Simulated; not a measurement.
# UCCSD(T)/def2-SVP (core potential) run of InSiH3OF (SMILES [F][In][O][SiH3])

What is the vertical doublet–quartet gap of InSiH3OF at UCCSD(T)/def2-SVP (core potential)? 

The results are computed with an electronic-structure code.

99 further runs of the same task are left out: 99 set aside as unsound or not needed. Runs told in other sessions of the task aren't counted.

### Step 1. The system as given

InSiH3OF: 7 atoms, total charge 0, spin state doublet. As SMILES, `[F][In][O][SiH3]`. Geometry: relaxed at PBE0-D4/def2-TZVP. This is one conformer, not always the lowest.

Bond lengths: F1–In2 1.963 Å, In2–O3 1.987 Å, O3–Si4 1.637 Å, Si4–H5 1.488 Å, Si4–H6 1.490 Å, Si4–H7 1.490 Å. Angles: F1–In2–O3 115.7°, In2–O3–Si4 134.9°, O3–Si4–H5 108.3°, O3–Si4–H6 111.6°, O3–Si4–H7 111.5°, H5–Si4–H6 108.7°, H5–Si4–H7 108.7°, H6–Si4–H7 107.9°.

### Step 2. A single-point energy at UCCSD(T)/def2-SVP (core potential)

input.yaml reads:

```yaml
basis:
  gaussian: {orbitals: def2-SVP}
crystal:
  periodic: [false, false, false]
  atoms:
    - {symbol: F, position_ang: [-0.133500, -2.447500, 1.820600]}
    - {symbol: In, position_ang: [-0.761200, -2.248400, -0.028200]}
    - {symbol: O, position_ang: [-0.475400, -0.461700, -0.849100]}
    - {symbol: Si, position_ang: [0.186800, 0.948700, -0.346200]}
    - {symbol: H, position_ang: [0.075900, 1.937000, -1.452700]}
    - {symbol: H, position_ang: [-0.518200, 1.488800, 0.850500]}
    - {symbol: H, position_ang: [1.625500, 0.783000, 0.005100]}
correlation: {method: ccsd_t, frozen_orbitals: {F: 1, H: 0, In: 4, O: 1, Si: 5}}
accuracy: high
scf: {omitted_lower_state_checks: [cluster_reference, increment]}
magnetization: {spin_polarized: true, initial_magnetization: 1}
```

Command:

```bash
$ dft run input.yaml --threads 1 --pin off --max-ram 3480MiB --events-out events.jsonl --progress --plain --runs-dir runs
```

What it wrote (excerpt; [...] marks lines left out):

```text
Warning: RAYON_NUM_THREADS=1 ignored (pool sized by the plan → 1); use --threads N
Functional definition: HF
  name "HF"
[...]
1966 factors; integrals over basis functions are off by at most 6.7e-9 eV
[...]
mean field -17796.73685330 eV, -654.0180162972 hartree, gradient 4.8e-8 eV, S^2 0.755476; 2 other end points of the search recorded, 0 dependent functions left out
11 core orbitals not correlated: weight in the atoms' cores, before any rotation towards them, 1.000 or more for the frozen orbitals, at most 0.000 for the correlated occupied ones
reference -17796.73685330 eV, -654.0180162972 hartree; 17, 16 occupied and 59, 60 virtual orbitals, 1966 factors
second order -14.70298654 eV of doubles, -0.00000000 eV of singles
cycle   1  -14.81993862 eV  change   -1.2e-1 eV  update   1.2e-1
[...]
cycle  26  -15.41871854 eV  change   -1.2e-9 eV  update   1.8e-9
perturbative correction -0.35217263 eV, -0.0129421055 hartree
Total energy: -17812.50774447 eV, -654.5975858577 hartree
Checks for a lower state left out: cluster_reference, increment
```

It took 51 s on 1 thread of Intel Xeon 6975P-C (Granite Rapids), shared host; peak memory 0.99 GiB.

### Step 3. The quartet

job.yaml reads:

```yaml
crystal:
  periodic: [false, false, false]
  atoms:
    - {symbol: F, position_ang: [-0.133500, -2.447500, 1.820600]}
    - {symbol: In, position_ang: [-0.761200, -2.248400, -0.028200]}
    - {symbol: O, position_ang: [-0.475400, -0.461700, -0.849100]}
    - {symbol: Si, position_ang: [0.186800, 0.948700, -0.346200]}
    - {symbol: H, position_ang: [0.075900, 1.937000, -1.452700]}
    - {symbol: H, position_ang: [-0.518200, 1.488800, 0.850500]}
    - {symbol: H, position_ang: [1.625500, 0.783000, 0.005100]}
basis:
  gaussian: {orbitals: def2-SVP}
correlation: {method: ccsd_t, frozen_orbitals: {F: 1, H: 0, In: 4, O: 1, Si: 5}}
scf: {omitted_lower_state_checks: [cluster_reference, increment]}
magnetization: {spin_polarized: true, initial_magnetization: 3}
accuracy: high
```

Command:

```bash
$ dft run job.yaml --threads 1 --pin off --max-ram 3480MiB --events-out events.jsonl --progress --plain --runs-dir runs
```

What it wrote:

```text
Warning: RAYON_NUM_THREADS=1 ignored (pool sized by the plan → 1); use --threads N
[... 16 lines left out ...]
11 core orbitals not correlated: weight in the atoms' cores, before any rotation towards them, 1.000 or more for the frozen orbitals, at most 0.000 for the correlated occupied ones
[... 42 lines left out ...]
Total energy: -17806.79872910 eV, -654.3877834127 hartree
Checks for a lower state left out: cluster_reference, increment
```

Wall time 76 s (1 thread of Intel Xeon 6975P-C (Granite Rapids), shared host); peak memory 0.99 GiB.

### Step 4. Summary of results

At UCCSD(T)/def2-SVP (core potential), 11 core orbitals frozen:

| quantity | value |
| --- | --- |
| doublet: total energy | -654.59759 Eh |
| doublet: correlation energy (11 core orbitals frozen) | -579.6 mEh |
| doublet: (T) correction | -12.94 mEh |
| doublet: ⟨S²⟩ of the reference determinant | 0.755 |
| doublet: T1 diagnostic | 0.017 |
| quartet: total energy | -654.38778 Eh |
| quartet: correlation energy (11 core orbitals frozen) | -539.1 mEh |
| quartet: (T) correction | -11.28 mEh |
| quartet: ⟨S²⟩ of the reference determinant | 3.762 |
| quartet: T1 diagnostic | 0.025 |
| vertical energy of the quartet above the doublet | 5.709 eV |

In words: At this shape the quartet lies 5.71 eV (551 kJ/mol) above the doublet. The triples (doublet) make up 2.2 % of the correlation energy. The triples (quartet) make up 2.1 % of the correlation energy.
